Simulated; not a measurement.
# NiO (R-3m): from the listed cell to zero pressure, part 3 of 4

Where does the pressure of NiO (R-3m) vanish?

DFT r²SCAN, scalar-relativistic, plane waves, PAW. The steps go on from the part before.

### Step 4. Next volume, run 3

Contents of input.yaml:

```yaml
crystal:
  lattice:
    - [1.4769312946, 0.8527066805, 2.4108588507]
    - [-1.4769312946, 0.8527066805, 2.4108588507]
    - [0.0, -1.7054133611, 2.4108588507]
  atoms:
    - { symbol: Ni, position: [1.0, 0.0, 0.0], spin: 1.84 }
    - { symbol: O, position: [0.5, 0.5, 0.5] }
basis:
  ecutwfc: 500
  ecutrho_ratio: 4
kpoints:
  mp_grid: { grid: [14, 14, 14] }
hamiltonian:
  xc: r2scan
scf:
  occupations: { method: gaussian, width: 0.05 }
output:
  forces: true
  stress: true
  eigenvalues: true
  populations: true
magnetization:
  spin_polarized: true
relax:
  f_tol: 0.01
  max_steps: 40
  cell: { stress_tol: 0.1, fix: [volume] }
```

Run with:

```bash
> dft run input.yaml --threads 2 --pin off --max-ram 5120MiB --backend cpu --events-out ev --progress --plain --runs-dir out
```

Output:

```text
Warning: RAYON_NUM_THREADS=2 ignored (pool sized by the plan → 2); use --threads N
Engine: dft, x86_64-unknown-linux-gnu
Pseudopotentials: kind: paw
Pseudopotential: Ni, paw, valence charge 18, recommended cutoff 500 eV (meta_gga), Ni.paw
Pseudopotential: O, paw, valence charge 6, recommended cutoff 500 eV (meta_gga), O.paw
Functional definition: r2SCAN
  parameter k0 = 0.174
  parameter k1 = 0.065
  parameter a1 = 4.9479
  exchange = r2scan_x(k0 = k0, k1 = k1, a1 = a1)
  correlation = r2scan_c
Crystal: 2 atoms, lattice volume = 18.217 Å³
Basis set: ecut = 500 eV, 459 PW (Γ), exchange–correlation on 96×96×96 points (64 copies of the dense FFT grid, shifted against one another)
Bands: 17, of which v1, the nominal top of the filled ones, is band 12 counted from 1 (11 counted from 0)
Symmetry: 12 space group operations
Space group: R-3m (ITA 166), of the structure as read, at distance tolerance 2.6e-5 Å
Magnetic group: BNS 166.97 (UNI 1327), of the structure as read, at distance tolerance 2.6e-5 Å
k-points: 288 of 2744
Non-local potential: Ni, projectors of the file, l = 0: 3, l = 1: 2, l = 2: 3, l = 3: 1
Non-local potential: O, projectors of the file, l = 0: 2, l = 1: 2, l = 2: 1
PAW form: soft (Blöchl's): semilocal exchange-correlation on the pseudo side does not see the compensation charge
PAW frozen core: Ni, regenerated for the run's functional (the file was generated under x = pbe(κ = 0.804, μ = 0.2195149727645171), c = pbe(β = 0.06672455060314922))
PAW frozen core: O, regenerated for the run's functional (the file was generated under x = pbe(κ = 0.804, μ = 0.2195149727645171), c = pbe(β = 0.06672455060314922))
PAW one-centre angular grid: Ni, 590 points (default); XC on 160 Gauss nodes
PAW one-centre angular grid: O, 302 points (default); XC on 160 Gauss nodes
Initial density: superposition of atomic densities (chi_scale 0.1, normalization cell, long waves kept (reshape's long-wave potential 0.00 eV rms))
Starting moments: Σ|m| = 1.84 μB on 1 of 2 sites
Initial wavefunctions: pseudopotential atomic-orbital guess
Functional: x = r2scan, c = r2scan; τ floored in thin density (d = 2e-4 eV/Å³)
SCF iter   1: F=—  HF=-6411.593563 eV  |F-HF|=—  |Δ(HF+E_count)|=         —  Δρ=1.56e-1 (↑7.83e-2 ↓1.56e-1)  dr2=5.84e0  dr2_τ=1.76e-2  dr2_m=3.99e-1  M=1.636 μB ∫|m|=1.636 μB  β_m=1.00  ethr=3.10e-3  ⟨swp⟩=5.4  Hψ=42643  notcnv=0
Mixer restart at iter 1: flushing history
preconditioner: auto → none  [metal: Δε(μ)=0.001 eV  Ē_g=15.339 eV  σ=0.050 eV  W_gap=0.01  n_scr=8 (ndim 8)  ℏωp=34.8 eV  f_vac=0.000  D(μ)=1.78/eV (n_scr^D=14)  sad-step TF]
SCF iter   2: F=—  HF=-6412.386503 eV  |F-HF|=—  |Δ(HF+E_count)|=   7.93e-1  Δρ=7.01e-2 (↑7.01e-2 ↓5.24e-2)  dr2=8.64e-1  dr2_τ=2.02e-2  dr2_m=2.15e-1  M=1.939 μB ∫|m|=1.954 μB  β_m=1.00  ethr=3.10e-3  ⟨swp⟩=3.0  Hψ=26031  notcnv=0  defer=349  κ⁻¹=1.0e0(r=1)
SCF iter   3: F=—  HF=-6412.850249 eV  |F-HF|=—  |Δ(HF+E_count)|=   4.64e-1  Δρ=2.83e-2 (↑2.71e-2 ↓2.83e-2)  dr2=1.53e-1  dr2_τ=4.41e-3  dr2_m=3.62e-4  M=2.000 μB ∫|m|=2.025 μB  β_m=1.00  ethr=3.10e-3  ⟨swp⟩=2.1  Hψ=20134  notcnv=0  defer=353  κ⁻¹=1.3e-1(r=2)
SCF iter   4: F=—  HF=-6413.026285 eV  |F-HF|=—  |Δ(HF+E_count)|=         —  Δρ=2.47e-2 (↑1.88e-2 ↓2.47e-2)  dr2=1.62e-1  dr2_τ=4.81e-3  dr2_m=1.33e-2  M=1.999 μB ∫|m|=2.022 μB  β_m=1.00  ethr=6.37e-4  ⟨swp⟩=2.9  Hψ=18096  notcnv=0  defer=363
Mixer restart at iter 4: flushing history
SCF iter   5: F=—  HF=-6413.175440 eV  |F-HF|=—  |Δ(HF+E_count)|=   1.49e-1  Δρ=1.23e-2 (↑1.11e-2 ↓1.23e-2)  dr2=1.52e-2  dr2_τ=1.05e-3  dr2_m=1.12e-3  M=2.000 μB ∫|m|=2.024 μB  β_m=1.00  ethr=6.37e-4  ⟨swp⟩=3.1  Hψ=18111  notcnv=0  defer=363  κ⁻¹=1.0e0(r=1)
SCF iter   6: F=—  HF=-6413.277188 eV  |F-HF|=—  |Δ(HF+E_count)|=   1.02e-1  Δρ=8.89e-3 (↑8.04e-3 ↓8.89e-3)  dr2=1.05e-2  dr2_τ=2.63e-4  dr2_m=2.72e-4  M=2.000 μB ∫|m|=2.022 μB  β_m=1.00  ethr=6.33e-5  ⟨swp⟩=2.3  Hψ=20730  notcnv=0  defer=372  κ⁻¹=1.8e-2(r=2)
SCF iter   7: F=—  HF=-6413.373296 eV  |F-HF|=—  |Δ(HF+E_count)|=   9.61e-2  Δρ=5.57e-3 (↑4.84e-3 ↓5.57e-3)  dr2=5.54e-3  dr2_τ=1.13e-4  dr2_m=1.32e-4  M=2.000 μB ∫|m|=2.020 μB  β_m=1.00  ethr=4.39e-5  ⟨swp⟩=2.1  Hψ=18115  notcnv=0  defer=372  κ⁻¹=5.1e-3(r=3)
SCF iter   8: F=—  HF=-6413.435426 eV  |F-HF|=—  |Δ(HF+E_count)|=   6.21e-2  Δρ=1.58e-3 (↑1.33e-3 ↓1.58e-3)  dr2=8.22e-4  dr2_τ=1.14e-5  dr2_m=1.52e-5  M=2.000 μB ∫|m|=2.017 μB  β_m=1.00  ethr=2.31e-5  ⟨swp⟩=2.0  Hψ=19218  notcnv=0  defer=372  κ⁻¹=2.4e-4(r=4)
[... 5 lines left out ...]
SCF iter  14: F=-6413.438928 eV  HF=-6413.438928 eV  |F-HF|=9.55e-9  |Δ(HF+E_count)|=   2.68e-8  Δρ=4.22e-6 (↑2.52e-6 ↓4.22e-6)  dr2=3.24e-9  dr2_τ=6.63e-11  dr2_m=4.30e-10  M=2.000 μB ∫|m|=2.017 μB  ethr=1.51e-11  ⟨swp⟩=5.0  Hψ=39744  notcnv=0
SCF 1 converged in 14 iterations: F = -6413.438928 eV  dr2 = 3.24e-9
relax step   1: F+E_penalty+E_count = -6413.43892789 eV  Δ(F+E_penalty+E_count) = +0.000e0 eV  max|allowed force component| = 7.573e-29 eV/Å  Δτ_max = 0.0000 Å  P = +1.853 GPa  Ω = 18.217 Å³  fix = [volume]  reactions: volume +1.853 GPa  (14 SCF iters, dr2 threshold 1.00e-7 eV, accepted)
Initial density: handed on by an earlier stage of this run
Starting moments: Σ|m| = 1.84 μB on 1 of 2 sites; this step starts from the density that it was given
Initial wavefunctions: pseudopotential atomic-orbital guess (no wavefunctions were taken with the density)
iter 1 solved again at ethr=4.29e-9 eV; its pass at ethr=3.10e-3 eV (dr2=1.03e-6 eV) is discarded
SCF iter   1: F=—  HF=-6413.438928 eV  |F-HF|=—  |Δ(HF+E_count)|=         —  Δρ=2.39e-5 (↑1.77e-5 ↓2.39e-5)  dr2=1.39e-7  dr2_τ=1.13e-9  dr2_m=6.67e-9  M=2.000 μB ∫|m|=2.017 μB  β_m=1.00  ethr=4.29e-9  ⟨swp⟩=4.0  Hψ=76319  notcnv=0
preconditioner: auto → none  [insulator: Δε(μ)=0.794 eV  Ē_g=15.848 eV  σ=0.050 eV  W_gap=1.00  n_scr=8 (ndim 8)  ℏωp=34.8 eV  f_vac=0.000  D(μ)=0.00/eV (n_scr^D=0)  ε∞_Penn≈5.8]
SCF iter   2: F=—  HF=-6413.438928 eV  |F-HF|=—  |Δ(HF+E_count)|=   3.34e-7  Δρ=2.43e-5 (↑1.41e-5 ↓2.43e-5)  dr2=1.32e-7  dr2_τ=2.40e-9  dr2_m=9.77e-9  M=2.000 μB ∫|m|=2.017 μB  β_m=1.00  ethr=5.81e-10  ⟨swp⟩=2.3  Hψ=16737  notcnv=0  κ⁻¹=1.0e0(r=1)
SCF iter   3: F=—  HF=-6413.438928 eV  |F-HF|=—  |Δ(HF+E_count)|=   4.49e-8  Δρ=1.24e-5 (↑7.35e-6 ↓1.24e-5)  dr2=3.54e-8  dr2_τ=3.24e-10  dr2_m=2.44e-9  M=2.000 μB ∫|m|=2.017 μB  β_m=1.00  ethr=5.51e-10  ⟨swp⟩=2.2  Hψ=12060  notcnv=0  κ⁻¹=1.1e-3(r=2)
SCF iter   4: F=—  HF=-6413.438928 eV  |F-HF|=—  |Δ(HF+E_count)|=   1.44e-8  Δρ=4.66e-6 (↑2.62e-6 ↓4.66e-6)  dr2=4.74e-9  dr2_τ=3.64e-11  dr2_m=3.76e-10  M=2.000 μB ∫|m|=2.017 μB  β_m=1.00  ethr=1.48e-10  ⟨swp⟩=2.0  Hψ=12265  notcnv=0  κ⁻¹=1.4e-4(r=3)
SCF iter   5: F=—  HF=-6413.438928 eV  |F-HF|=—  |Δ(HF+E_count)|=  2.28e-10  Δρ=1.04e-6 (↑1.04e-6 ↓9.73e-7)  dr2=2.06e-10  dr2_τ=4.18e-12  dr2_m=3.57e-12  M=2.000 μB ∫|m|=2.017 μB  β_m=1.00  ethr=1.97e-11  ⟨swp⟩=2.1  Hψ=16321  notcnv=0  κ⁻¹=4.3e-5(r=4)
SCF iter   6: F=—  HF=-6413.438928 eV  |F-HF|=—  |Δ(HF+E_count)|=  9.55e-10  Δρ=1.10e-6 (↑1.00e-6 ↓1.10e-6)  dr2=2.94e-10  dr2_τ=3.62e-12  dr2_m=1.12e-11  M=2.000 μB ∫|m|=2.017 μB  β_m=1.00  ethr=1.00e-12  ⟨swp⟩=2.1  Hψ=13536  notcnv=0  κ⁻¹=5.2e-6(r=5)
SCF iter   7: F=—  HF=-6413.438928 eV  |F-HF|=—  |Δ(HF+E_count)|=  4.66e-10  Δρ=2.52e-7 (↑1.41e-7 ↓2.52e-7)  dr2=1.66e-11  dr2_τ=1.55e-13  dr2_m=1.37e-12  M=2.000 μB ∫|m|=2.017 μB  β_m=1.00  ethr=1.00e-12  ⟨swp⟩=2.0  Hψ=16701  notcnv=0  κ⁻¹=3.0e-7(r=6)
SCF iter   8: F=-6413.438928 eV  HF=-6413.438928 eV  |F-HF|=2.46e-11  |Δ(HF+E_count)|=  2.91e-11  Δρ=3.66e-7 (↑1.44e-7 ↓3.66e-7)  dr2=2.90e-11  dr2_τ=2.33e-13  dr2_m=3.43e-12  M=2.000 μB ∫|m|=2.017 μB  ethr=1.00e-12  ⟨swp⟩=3.0  Hψ=31184  notcnv=0
SCF 2 converged in 8 iterations: F = -6413.438928 eV  dr2 = 2.90e-11
relax step   2: F+E_penalty+E_count = -6413.43892789 eV  Δ(F+E_penalty+E_count) = -1.988e-9 eV  max|allowed force component| = 6.732e-29 eV/Å  Δτ_max = 0.0000 Å  P = +1.853 GPa  Ω = 18.217 Å³  fix = [volume]  reactions: volume +1.853 GPa  stress off target by 4.39e-2 GPa on what of the cell is left free  SCF on the basis re-selected at this cell (its energy is not comparable with the rows above)  (8 SCF iters)
basis re-selected at this cell: Δ(F+E_penalty+E_count) = -1.988e-9 eV, ΔP = +0.000 GPa vs the last step (what re-selecting the basis moved, of the pressure what is left beyond the Pulay correction that the steps carried, after the strain that the cell walked since its last selection, with what the two solves' SCF thresholds leave and, on support functions, any second-order correction that the steps lacked; it is no measure of the basis error at this ecutwfc). This SCF's stress stands 4.39e-2 GPa from its target on what of the cell is left free (relax.cell.stress_tol is 1.00e-1 GPa) and its largest allowed force component is 6.73e-29 eV/Å (relax.f_tol is 1.00e-2 eV/Å): within both
SCF converged after 8 iterations
Stability not checked: this state was not tested for a lower state beside it, because the mixer in use, unlike msr1, does not test its closes by its own steps (another_mixer; see scf.mixing.algorithm and scf.lower_state_search)
Magnetization: 2.0000 μB (13.0000 up, 11.0000 down)
Absolute magnetization: 2.0150 μB (∫|ρ↑−ρ↓|, with the PAW one-centre terms)
Spin contamination: 0.0025 ħ² per cell (⟨S²⟩ above its minimum at these occupations)
Per-site moments (μB) at R_I (Å): [(1.667898674815554, 0.8614729275651852), (0.286129896726862, 0.8614729275651852)]
Free energy (F): -6413.438928 eV
Harris-Foulkes:  -6413.438928 eV  (|F-HF|=2.46e-11)
Internal energy: -6413.438928 eV  (E = F + TS)
E sigma→0 (E₀):  -6413.438928 eV
Fermi energy:    14.451284 eV
--- Per-component energies (eV) ---
  E_band       = -361.188000
  E_kinetic    = 451.591157
  E_local      = -4001.034234  (includes V_loc(G=0)·N_el)
  E_nonlocal   = 696.626968
  E_hartree    = 1648.761906
  E_xc         = -149.902137
  E_vxc        = -218.079447  (∫ρ·V_xc dr)
  E_paw        = -1808.276228  (= ΣΔE_a)
  E_vpaw       = -602.242997  (= ΣTr[D̂ρ^β])
  E_aug_tail   = 0.001036  (compensation charges beyond the density's cutoff)
  E_vtau       = 14.425322  (kinetic-family band-sum trace: ∫τ·v_τ [+ j·A + Jᵃ·Aᵃ] dr)
  E_ewald      = -3250.875385
  E_core_change = -0.332010  (= ΣΔE_core)
  E_smearing   = -0.000000  (= −TS)
  E_closure    = -0.000000  (closes the sum)
  Σ components = -6413.438928   (vs F -6413.438928, Δ=0.00e0)
--- Forces (eV/Å), atoms counted from 1 ---
  atom   1  Ni     0.00000000    -0.00000000     0.00000000
  atom   2  O     -0.00000000     0.00000000     0.00000000
  max |Σ_I F_I| component: 1.35e-28 eV/Å
--- Stress (GPa, compression-positive) ---
        1.831366       0.000000      -0.000000
        0.000000       1.831366      -0.000000
       -0.000000      -0.000000       1.897215
  P = ⅓ Tr σ = 1.8533 GPa (18.533 kbar)
--- Band table (eV; the first three rows and the last of 576) ---
  k-point 0 ↑: bands = ["-94.6847", "-53.5715", "-53.5715", "-53.5711", "-7.0906", "10.0813", "10.0813", "10.9595", "10.9595", "10.9607", "11.2123", "11.2123", "11.2153", "16.1637", "32.7482", "33.6664", "33.6664"]
  k-point 1 ↑: bands = ["-94.6846", "-53.5728", "-53.5716", "-53.5713", "-7.0331", "9.7963", "9.7971", "10.4418", "10.9229", "10.9239", "11.3770", "11.5841", "11.5861", "16.5461", "31.2982", "33.5121", "33.5218"]
  k-point 2 ↑: bands = ["-94.6842", "-53.5767", "-53.5722", "-53.5719", "-6.8678", "9.2774", "9.2789", "9.4877", "10.9915", "10.9922", "11.5176", "12.1778", "12.1792", "17.4428", "29.4290", "32.8564", "32.8643"]
  k-point 287 ↓: bands = ["-91.5451", "-50.6119", "-50.5828", "-50.5828", "-5.1457", "6.2519", "9.5963", "9.5963", "12.8180", "12.8180", "13.1894", "17.6158", "17.6158", "20.6837", "25.7817", "29.3068", "29.3068"]
--- Relaxed structure (1 steps of the walk, 1 accepted, 1 SCFs on fresh bases) ---
  F+E_penalty+E_count = -6413.43892789 eV   max|allowed force component| = 6.732e-29 eV/Å   (the final SCF, on the basis selected at the relaxed cell)
  cell:  # Å, volume = 18.2173 Å³
    - [1.4769312946185682, 0.8527066805059463, 2.410858850705895]
    - [-1.4769312946185682, 0.8527066805059463, 2.410858850705895]
    - [0.0, -1.7054133610618925, 2.4108588506882103]
  atoms:
    - { symbol: Ni, position: [0.9999999999999999, 0.0, -5.551115123125783e-17] }
    - { symbol: O, position: [0.49999999999999994, 0.49999999999999994, 0.49999999999999983] }
--- Löwdin populations: 2 sites ---
  site symbol       q [e]    m [muB]
     0     Ni     16.8108     1.6461
     1      O      7.0778     0.3548
  spilling = 0.004643 (of n_electrons = 24.000000)
```

Wall time 1.7 min (2 threads of AMD EPYC (Zen 3), shared host); peak memory 0.58 GiB.

Relaxation path:

```csv
step,energy from step 1 (meV/atom),largest force component (eV/Å),pressure (GPa),volume (Å³/atom)
1,0.0,0.000,1.85,9.109
2,0.0,0.000,1.85,9.109
```

Step 1 is the start. Step 2 repeats the geometry before it on a plane-wave basis chosen anew for the final cell, which leaves the energy as it was. The run keeps the 12 symmetry operations that it found, so it can't reach a distortion that breaks them.

Result: volume 9.109 Å³/atom, pressure 1.85 GPa, gap on the mesh 0.79 eV, moments in the atoms' spheres Ni 1.67; O 0.29 μB.

(Continued in part 4 of 4.)
